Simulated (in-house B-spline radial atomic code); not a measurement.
**Cn⁷⁺: excited configurations**

Aim: the energies of several excited configurations of Cn⁷⁺ above a reference configuration, each from its own self-consistent run.

Program: in-house B-spline radial atomic code version 1. Level of theory: Dirac-Hartree-Fock, average of configuration, Fermi nucleus, basis-set limit. These are calculated values, not measurements, unless marked.

## 1. Starting point

| Item | Value |
| --- | --- |
| element | copernicium (Z = 112) |
| charge | +7 |
| electrons | 105 |
| configuration | [Rn] 5f14 6d5 |
| Hamiltonian | Dirac-Coulomb |
| nucleus | Fermi, rms radius 6.072 fm |

Outer shells as boxes (Hund's rule):

[Rn] 5f14 6d5
```
[Rn] core
5f [↑↓][↑↓][↑↓][↑↓][↑↓][↑↓][↑↓]
6d [↑ ][↑ ][↑ ][↑ ][↑ ]
```

The boxes only draw the lowest term's filling; these runs average over all states of the configuration.

The configuration is taken from the isoelectronic series, and need not be the lowest at this charge.

Settings, as recorded:

```ini
Z = 112
electrons = 105.0
configuration = [Rn] 5f14 6d5
hamiltonian = dirac
method = hf
spin_polarised = False
nucleus = fermi
rms_radius = 6.071585889341805
mass_number = 285
atomic_mass = 285.177227
speed_of_light = 137.035999084
```

This reference run was done before. Its total energy is -47316.382882 hartree, and its levels are (the highest eight at most):

| orbital | occupation | energy (eV) | <r> (bohr) |
| --- | --- | --- | --- |
| 5d5/2 | 6 | -388.02 | 0.6045 |
| 6s1/2 | 2 | -249.42 | 0.9317 |
| 6p1/2 | 2 | -205.77 | 0.9853 |
| 5f5/2 | 6 | -187.09 | 0.6968 |
| 5f7/2 | 8 | -180.52 | 0.7126 |
| 6p3/2 | 4 | -156.48 | 1.182 |
| 6d3/2 | 2 | -103.88 | 1.405 |
| 6d5/2 | 3 | -99.524 | 1.470 |

## 2. Configuration [Xe] 4f14 5d10 5f14 6s2 6p5 6d6

The settings differ from step 1 so:

```diff
@@ -2,3 +2,3 @@
 electrons = 105.0
-configuration = [Rn] 5f14 6d5
+configuration = [Xe] 4f14 5d10 5f14 6s2 6p5 6d6
 hamiltonian = dirac
```

The program writes no log. Results of the run, from its result record (rounded, main fields):

```text
{
  "status": "converged",
  "iterations": 10,
  "energy [hartree]": {"total": -47313.8055332, "kinetic": 67438.4917642, "nuclear": -130587.876326, "coulomb": 16506.0664225, "exact_exchange": -670.487394211},
  "breit [hartree]": {"gaunt": 88.67914, "retardation": -8.969384, "frequency_dependence": -2.550418},
  "qed [hartree]": {"uehling": -30.97528, "wichmann_kroll": 1.957195},
  "recoil [hartree]": 0.04391348,
  "orbitals [hartree, bohr; first row names the columns]": [
    ["name", "occ", "eps", "<r>"],
    ["1s1/2", 2.0, -7074.6056, 0.009823],
    ["2s1/2", 2.0, -1448.6155, 0.040266],
    ["2p1/2", 2.0, -1409.4687, 0.031272],
    ["2p3/2", 4.0, -1010.8402, 0.044629],
    ["3s1/2", 2.0, -394.53207, 0.10674],
    ["3p1/2", 2.0, -375.70102, 0.098731],
    ["3p3/2", 4.0, -278.7111, 0.12245],
    ["3d3/2", 4.0, -249.60811, 0.1045],
    ["3d5/2", 6.0, -233.12066, 0.11095],
    ["4s1/2", 2.0, -117.15162, 0.22925],
    ["4p1/2", 2.0, -107.94166, 0.22484],
    ["4p3/2", 4.0, -80.08173, 0.26731],
    ["4d3/2", 4.0, -65.790318, 0.25889],
    ["4d5/2", 6.0, -61.266992, 0.27032],
    ["5s1/2", 2.0, -33.738186, 0.45665],
    ["5p1/2", 2.0, -29.566683, 0.4648],
    ["5p3/2", 4.0, -21.674959, 0.54732],
    ["4f5/2", 6.0, -42.536805, 0.24972],
    ["4f7/2", 8.0, -41.22338, 0.25503],
    ["5d3/2", 4.0, -15.524472, 0.57889],
    ["5d5/2", 6.0, -14.381601, 0.60387],
    ["5f5/2", 6.0, -6.9879689, 0.69505],
    ["5f7/2", 8.0, -6.7477012, 0.71068],
    ["6s1/2", 2.0, -9.2054937, 0.92899],
    ["6p1/2", 1.6667, -7.6476026, 0.98306],
    ["6p3/2", 3.3333, -5.8372372, 1.1767],
    ["6d3/2", 2.4, -3.8537394, 1.3978],
    ["6d5/2", 3.6, -3.6846368, 1.4627]
  ],
  "sum_r [bohr^k]": {"-1": 1166.854, "1": 46.36502, "2": 39.71948},
  "energy_minus_base [hartree]": 2.57734924
}
```

Wall time 1.7 s (1 thread, shared host).

energy_minus_base is the energy less that of the reference run.

## 3. Configuration [Xe] 4f14 5d10 5f14 6s2 6p5 6d5 7p1

The settings differ from step 2 so:

```diff
@@ -2,3 +2,3 @@
 electrons = 105.0
-configuration = [Xe] 4f14 5d10 5f14 6s2 6p5 6d6
+configuration = [Xe] 4f14 5d10 5f14 6s2 6p5 6d5 7p1
 hamiltonian = dirac
```

From the record:

```text
{
  "status": "converged",
  "iterations": 10,
  "energy [hartree]": {"total": -47312.6920341, "kinetic": 67438.2479587, "nuclear": -130567.009759, "coulomb": 16485.9769708, "exact_exchange": -669.90720494},
  "breit [hartree]": {"gaunt": 88.68134, "retardation": -8.969587, "frequency_dependence": -2.55073},
  "qed [hartree]": {"uehling": -30.97582, "wichmann_kroll": 1.957234},
  "recoil [hartree]": 0.04391312,
  "orbitals [hartree, bohr; first row names the columns]": [
    ["name", "occ", "eps", "<r>"],
    ["1s1/2", 2.0, -7074.7983, 0.009823],
    ["2s1/2", 2.0, -1448.8156, 0.040266],
    ["2p1/2", 2.0, -1409.668, 0.031272],
    ["2p3/2", 4.0, -1011.0406, 0.044629],
    ["3s1/2", 2.0, -394.73006, 0.10674],
    ["3p1/2", 2.0, -375.89953, 0.09873],
    ["3p3/2", 4.0, -278.90862, 0.12245],
    ["3d3/2", 4.0, -249.80567, 0.1045],
    ["3d5/2", 6.0, -233.31803, 0.11095],
    ["4s1/2", 2.0, -117.34686, 0.22924],
    ["4p1/2", 2.0, -108.13674, 0.22484],
    ["4p3/2", 4.0, -80.27659, 0.26731],
    ["4d3/2", 4.0, -65.983585, 0.25889],
    ["4d5/2", 6.0, -61.46023, 0.27032],
    ["5s1/2", 2.0, -33.92954, 0.45662],
    ["5p1/2", 2.0, -29.756975, 0.46478],
    ["5p3/2", 4.0, -21.865184, 0.54731],
    ["4f5/2", 6.0, -42.730989, 0.24972],
    ["4f7/2", 8.0, -41.417522, 0.25502],
    ["5d3/2", 4.0, -15.712166, 0.57888],
    ["5d5/2", 6.0, -14.569089, 0.60382],
    ["5f5/2", 6.0, -7.1738068, 0.69383],
    ["5f7/2", 8.0, -6.9334113, 0.70935],
    ["6s1/2", 2.0, -9.3828126, 0.92607],
    ["6p1/2", 1.6667, -7.8118981, 0.97826],
    ["6p3/2", 3.3333, -5.9782342, 1.1685],
    ["6d3/2", 2.0, -3.9930809, 1.384],
    ["6d5/2", 3.0, -3.8171995, 1.4457],
    ["7p1/2", 0.33333, -2.8837939, 2.0786],
    ["7p3/2", 0.66667, -2.4858264, 2.4091]
  ],
  "sum_r [bohr^k]": {"-1": 1166.667, "1": 47.08903, "2": 42.85499},
  "energy_minus_base [hartree]": 3.69084836
}
```

Wall time 2.1 s (1 thread, shared host).

## 4. Configuration [Xe] 4f14 5d10 5f14 6s2 6p5 6d5 8d1

The settings differ from step 3 so:

```diff
@@ -2,3 +2,3 @@
 electrons = 105.0
-configuration = [Xe] 4f14 5d10 5f14 6s2 6p5 6d5 7p1
+configuration = [Xe] 4f14 5d10 5f14 6s2 6p5 6d5 8d1
 hamiltonian = dirac
```

From the record:

```text
{
  "status": "converged",
  "iterations": 10,
  "energy [hartree]": {"total": -47311.2758748, "kinetic": 67436.2214878, "nuclear": -130541.720944, "coulomb": 16464.0568305, "exact_exchange": -669.833249226},
  "breit [hartree]": {"gaunt": 88.67789, "retardation": -8.969145, "frequency_dependence": -2.550531},
  "qed [hartree]": {"uehling": -30.9756, "wichmann_kroll": 1.957216},
  "recoil [hartree]": 0.04391333,
  "orbitals [hartree, bohr; first row names the columns]": [
    ["name", "occ", "eps", "<r>"],
    ["1s1/2", 2.0, -7075.0208, 0.009823],
    ["2s1/2", 2.0, -1449.032, 0.040266],
    ["2p1/2", 2.0, -1409.8851, 0.031272],
    ["2p3/2", 4.0, -1011.2563, 0.044629],
    ["3s1/2", 2.0, -394.94359, 0.10674],
    ["3p1/2", 2.0, -376.11293, 0.09873],
    ["3p3/2", 4.0, -279.12189, 0.12245],
    ["3d3/2", 4.0, -250.01949, 0.1045],
    ["3d5/2", 6.0, -233.53179, 0.11095],
    ["4s1/2", 2.0, -117.55921, 0.22924],
    ["4p1/2", 2.0, -108.34893, 0.22484],
    ["4p3/2", 4.0, -80.488543, 0.26731],
    ["4d3/2", 4.0, -66.196307, 0.25889],
    ["4d5/2", 6.0, -61.672927, 0.27031],
    ["5s1/2", 2.0, -34.139675, 0.45662],
    ["5p1/2", 2.0, -29.967004, 0.46478],
    ["5p3/2", 4.0, -22.074501, 0.54728],
    ["4f5/2", 6.0, -42.943699, 0.24971],
    ["4f7/2", 8.0, -41.63025, 0.25502],
    ["5d3/2", 4.0, -15.921954, 0.57878],
    ["5d5/2", 6.0, -14.778836, 0.6037],
    ["5f5/2", 6.0, -7.3819693, 0.69351],
    ["5f7/2", 8.0, -7.141512, 0.70899],
    ["6s1/2", 2.0, -9.5836242, 0.92594],
    ["6p1/2", 1.6667, -8.0122763, 0.97819],
    ["6p3/2", 3.3333, -6.175131, 1.1668],
    ["6d3/2", 2.0, -4.1825894, 1.3738],
    ["6d5/2", 3.0, -4.0064648, 1.4344],
    ["8d3/2", 0.4, -1.2133889, 4.6831],
    ["8d5/2", 0.6, -1.1892909, 4.7848]
  ],
  "sum_r [bohr^k]": {"-1": 1166.441, "1": 49.4673, "2": 61.78226},
  "energy_minus_base [hartree]": 5.10700767
}
```

Wall time 2.2 s (1 thread, shared host).

Radial density 4πr²n(r) and radial functions P(r) = rR(r):

| r (bohr) | 4πr²n | 6p3/2 | 6d5/2 | 8d5/2 |
| --- | --- | --- | --- | --- |
| 0.00160 | 113.1 | 0.0075 | 0.0001 | 0.0000 |
| 0.00260 | 160.0 | 0.0172 | 0.0003 | 0.0001 |
| 0.00424 | 197.2 | 0.0382 | 0.0010 | 0.0003 |
| 0.00690 | 199.9 | 0.0791 | 0.0038 | 0.0013 |
| 0.0112 | 173.8 | 0.1467 | 0.0130 | 0.0044 |
| 0.0183 | 184.2 | 0.2246 | 0.0415 | 0.0140 |
| 0.0297 | 226.8 | 0.2232 | 0.1103 | 0.0371 |
| 0.0484 | 192.1 | 0.0027 | 0.2218 | 0.0745 |
| 0.0788 | 224.1 | -0.3098 | 0.2480 | 0.0830 |
| 0.128 | 177.8 | -0.0686 | -0.0488 | -0.0173 |
| 0.209 | 181.0 | 0.4486 | -0.3575 | -0.1192 |
| 0.340 | 86.84 | -0.2876 | 0.1673 | 0.0612 |
| 0.553 | 72.17 | -0.4042 | 0.4665 | 0.1422 |
| 0.900 | 30.38 | 0.9586 | -0.5441 | -0.2105 |
| 1.47 | 8.705 | 0.8253 | -0.9581 | -0.0964 |
| 2.39 | 0.7342 | 0.1306 | -0.3327 | 0.4083 |
| 3.88 | 0.1181 | 0.0026 | -0.0208 | -0.3190 |
| 6.32 | 0.1606 | 0.0000 | -0.0006 | -0.4101 |
| 10.3 | 0.0002944 | 0.0000 | 0.0000 | -0.0183 |
| 16.7 | 1.515e-10 | 0.0000 | 0.0000 | 0.0000 |

Clear maxima of the radial density (full grid of the record): 0.0054, 0.030, 0.079, 0.21, 5.0 bohr.

## 5. [Xe] 4f13 5d10 5f14 6s2 6p6 6d5 8d1

The settings differ from step 4 so:

```diff
@@ -2,3 +2,3 @@
 electrons = 105.0
-configuration = [Xe] 4f14 5d10 5f14 6s2 6p5 6d5 8d1
+configuration = [Xe] 4f13 5d10 5f14 6s2 6p6 6d5 8d1
 hamiltonian = dirac
```

From the record:

```text
{
  "status": "converged",
  "iterations": 10,
  "energy [hartree]": {"total": -47276.6470813, "kinetic": 67411.9738665, "nuclear": -130384.738857, "coulomb": 16362.1004784, "exact_exchange": -665.982569079},
  "breit [hartree]": {"gaunt": 88.68637, "retardation": -8.973206, "frequency_dependence": -2.55369},
  "qed [hartree]": {"uehling": -30.98118, "wichmann_kroll": 1.957587},
  "recoil [hartree]": 0.04391842,
  "orbitals [hartree, bohr; first row names the columns]": [
    ["name", "occ", "eps", "<r>"],
    ["1s1/2", 2.0, -7076.4815, 0.009823],
    ["2s1/2", 2.0, -1450.6167, 0.040268],
    ["2p1/2", 2.0, -1411.441, 0.031273],
    ["2p3/2", 4.0, -1012.8586, 0.044631],
    ["3s1/2", 2.0, -396.6333, 0.10673],
    ["3p1/2", 2.0, -377.7961, 0.098721],
    ["3p3/2", 4.0, -280.78567, 0.12242],
    ["3d3/2", 4.0, -251.68164, 0.10447],
    ["3d5/2", 6.0, -235.19389, 0.11091],
    ["4s1/2", 2.0, -118.90027, 0.22879],
    ["4p1/2", 2.0, -109.69326, 0.22434],
    ["4p3/2", 4.0, -81.664328, 0.26648],
    ["4d3/2", 4.0, -67.373859, 0.2579],
    ["4d5/2", 6.0, -62.810373, 0.2692],
    ["5s1/2", 2.0, -34.78796, 0.45378],
    ["5p1/2", 2.0, -30.602052, 0.46117],
    ["5p3/2", 4.0, -22.558314, 0.54209],
    ["4f5/2", 5.5714, -44.246285, 0.24976],
    ["4f7/2", 7.4286, -42.916373, 0.25504],
    ["5d3/2", 4.0, -16.364375, 0.57263],
    ["5d5/2", 6.0, -15.187076, 0.59692],
    ["5f5/2", 6.0, -7.7139239, 0.67729],
    ["5f7/2", 8.0, -7.458514, 0.69207],
    ["6s1/2", 2.0, -9.8117391, 0.91784],
    ["6p1/2", 2.0, -8.1749956, 0.96757],
    ["6p3/2", 4.0, -6.2741483, 1.1541],
    ["6d3/2", 2.0, -4.2636183, 1.3514],
    ["6d5/2", 3.0, -4.0838753, 1.4116],
    ["8d3/2", 0.4, -1.2212026, 4.6525],
    ["8d5/2", 0.6, -1.1968466, 4.7541]
  ],
  "sum_r [bohr^k]": {"-1": 1165.04, "1": 49.73926, "2": 61.69162},
  "energy_minus_base [hartree]": 39.7358011
}
```

Run time: 2.1 s. Hardware: 1 thread, shared host.

## 6. Configuration [Rn] 5f13 6d5 9p1

The settings differ from step 5 so:

```diff
@@ -2,3 +2,3 @@
 electrons = 105.0
-configuration = [Xe] 4f13 5d10 5f14 6s2 6p6 6d5 8d1
+configuration = [Rn] 5f13 6d5 9p1
 hamiltonian = dirac
```

From the record:

```text
{
  "status": "converged",
  "iterations": 9,
  "energy [hartree]": {"total": -47310.8391606, "kinetic": 67440.2037537, "nuclear": -130517.809491, "coulomb": 16436.0154273, "exact_exchange": -669.248850648},
  "breit [hartree]": {"gaunt": 88.70334, "retardation": -8.972696, "frequency_dependence": -2.552031},
  "qed [hartree]": {"uehling": -30.97734, "wichmann_kroll": 1.957346},
  "recoil [hartree]": 0.04390934,
  "orbitals [hartree, bohr; first row names the columns]": [
    ["name", "occ", "eps", "<r>"],
    ["1s1/2", 2.0, -7075.2568, 0.009823],
    ["2s1/2", 2.0, -1449.3189, 0.040267],
    ["2p1/2", 2.0, -1410.1624, 0.031272],
    ["2p3/2", 4.0, -1011.5501, 0.04463],
    ["3s1/2", 2.0, -395.27299, 0.10674],
    ["3p1/2", 2.0, -376.4404, 0.09873],
    ["3p3/2", 4.0, -279.45182, 0.12245],
    ["3d3/2", 4.0, -250.34377, 0.1045],
    ["3d5/2", 6.0, -233.858, 0.11095],
    ["4s1/2", 2.0, -117.88184, 0.22923],
    ["4p1/2", 2.0, -108.67253, 0.22481],
    ["4p3/2", 4.0, -80.805931, 0.26726],
    ["4d3/2", 4.0, -66.511038, 0.25885],
    ["4d5/2", 6.0, -61.98629, 0.27027],
    ["5s1/2", 2.0, -34.430672, 0.45612],
    ["5p1/2", 2.0, -30.252453, 0.46384],
    ["5p3/2", 4.0, -22.331584, 0.54549],
    ["4f5/2", 6.0, -43.256371, 0.2499],
    ["4f7/2", 8.0, -41.942419, 0.25521],
    ["5d3/2", 4.0, -16.150622, 0.57737],
    ["5d5/2", 6.0, -14.997818, 0.6019],
    ["6s1/2", 2.0, -9.797175, 0.92229],
    ["6p1/2", 2.0, -8.1672945, 0.97268],
    ["6p3/2", 4.0, -6.2854074, 1.1594],
    ["5f5/2", 5.5714, -7.602657, 0.68811],
    ["5f7/2", 7.4286, -7.3567626, 0.70308],
    ["6d3/2", 2.0, -4.2824883, 1.3589],
    ["6d5/2", 3.0, -4.1040775, 1.4192],
    ["9p1/2", 0.33333, -1.0879687, 5.4711],
    ["9p3/2", 0.66667, -0.9999078, 5.9552]
  ],
  "sum_r [bohr^k]": {"-1": 1166.228, "1": 50.69691, "2": 74.37544},
  "energy_minus_base [hartree]": 5.54372185
}
```

Run time: 2 s. Hardware: 1 thread, shared host.

## 7. [Rn] 5f14 6d4 6f1

The settings differ from step 6 so:

```diff
@@ -2,3 +2,3 @@
 electrons = 105.0
-configuration = [Rn] 5f13 6d5 9p1
+configuration = [Rn] 5f14 6d4 6f1
 hamiltonian = dirac
```

From the record:

```text
{
  "status": "converged",
  "iterations": 10,
  "energy [hartree]": {"total": -47314.7251057, "kinetic": 67442.1724568, "nuclear": -130586.514798, "coulomb": 16500.3552081, "exact_exchange": -670.737972499},
  "breit [hartree]": {"gaunt": 88.69073, "retardation": -8.970681, "frequency_dependence": -2.551376},
  "qed [hartree]": {"uehling": -30.97645, "wichmann_kroll": 1.957289},
  "recoil [hartree]": 0.04390551,
  "orbitals [hartree, bohr; first row names the columns]": [
    ["name", "occ", "eps", "<r>"],
    ["1s1/2", 2.0, -7074.6342, 0.009823],
    ["2s1/2", 2.0, -1448.6704, 0.040267],
    ["2p1/2", 2.0, -1409.521, 0.031272],
    ["2p3/2", 4.0, -1010.897, 0.044629],
    ["3s1/2", 2.0, -394.58883, 0.10674],
    ["3p1/2", 2.0, -375.75943, 0.098729],
    ["3p3/2", 4.0, -278.7678, 0.12245],
    ["3d3/2", 4.0, -249.66381, 0.1045],
    ["3d5/2", 6.0, -233.17608, 0.11095],
    ["4s1/2", 2.0, -117.2067, 0.22925],
    ["4p1/2", 2.0, -107.99737, 0.22483],
    ["4p3/2", 4.0, -80.137533, 0.2673],
    ["4d3/2", 4.0, -65.841646, 0.2589],
    ["4d5/2", 6.0, -61.318242, 0.27033],
    ["5s1/2", 2.0, -33.794219, 0.45662],
    ["5p1/2", 2.0, -29.62249, 0.46449],
    ["5p3/2", 4.0, -21.732637, 0.5468],
    ["4f5/2", 6.0, -42.589669, 0.24972],
    ["4f7/2", 8.0, -41.276098, 0.25503],
    ["5d3/2", 4.0, -15.578404, 0.57952],
    ["5d5/2", 6.0, -14.434266, 0.60442],
    ["6s1/2", 2.0, -9.3232905, 0.92907],
    ["6p1/2", 2.0, -7.7061303, 0.9813],
    ["6p3/2", 4.0, -5.8730981, 1.1745],
    ["5f5/2", 6.0, -7.0485951, 0.69535],
    ["5f7/2", 8.0, -6.807238, 0.71106],
    ["6d3/2", 1.6, -3.9434362, 1.3906],
    ["6d5/2", 2.4, -3.7791002, 1.4534],
    ["6f5/2", 0.42857, -2.0507352, 2.2065],
    ["6f7/2", 0.57143, -2.0406953, 2.2278]
  ],
  "sum_r [bohr^k]": {"-1": 1166.841, "1": 46.78454, "2": 41.84742},
  "energy_minus_base [hartree]": 1.65777676
}
```

Run time: 1.9 s. Hardware: 1 thread, shared host.

## 8. The excitation energies

| net move | configuration | energy above the reference (eV) | largest <r> (bohr) |
| --- | --- | --- | --- |
| 6d → 6f | [Rn] 5f14 6d4 6f1 | 45.110 | 2.23 |
| 6p → 6d | [Xe] 4f14 5d10 5f14 6s2 6p5 6d6 | 70.133 | 1.46 |
| 6p → 7p | [Xe] 4f14 5d10 5f14 6s2 6p5 6d5 7p1 | 100.43 | 2.41 |
| 6p → 8d | [Xe] 4f14 5d10 5f14 6s2 6p5 6d5 8d1 | 138.97 | 4.78 |
| 5f → 9p | [Rn] 5f13 6d5 9p1 | 150.85 | 5.96 |
| 4f → 8d | [Xe] 4f13 5d10 5f14 6s2 6p6 6d5 8d1 | 1081.27 | 4.75 |

Quantum defects of the promoted electron, δ = n − ζ/√(−2ε) with ζ = 8 and ε its orbital energy in hartree:

| promotion | δ |
| --- | --- |
| 6p → 7p | 3.504 |
| 6p → 8d | 2.834 |
| 5f → 9p | 3.424 |
| 4f → 8d | 2.850 |

The energies run from 45.110 eV (6d → 6f) to 1081.27 eV (4f → 8d). Two partly filled shells share a symmetry and can mix in the average, which may lower the energy, for: 6p → 7p; 6p → 8d; 4f → 8d. These are averages over configurations, without correlation, not spectroscopic levels.
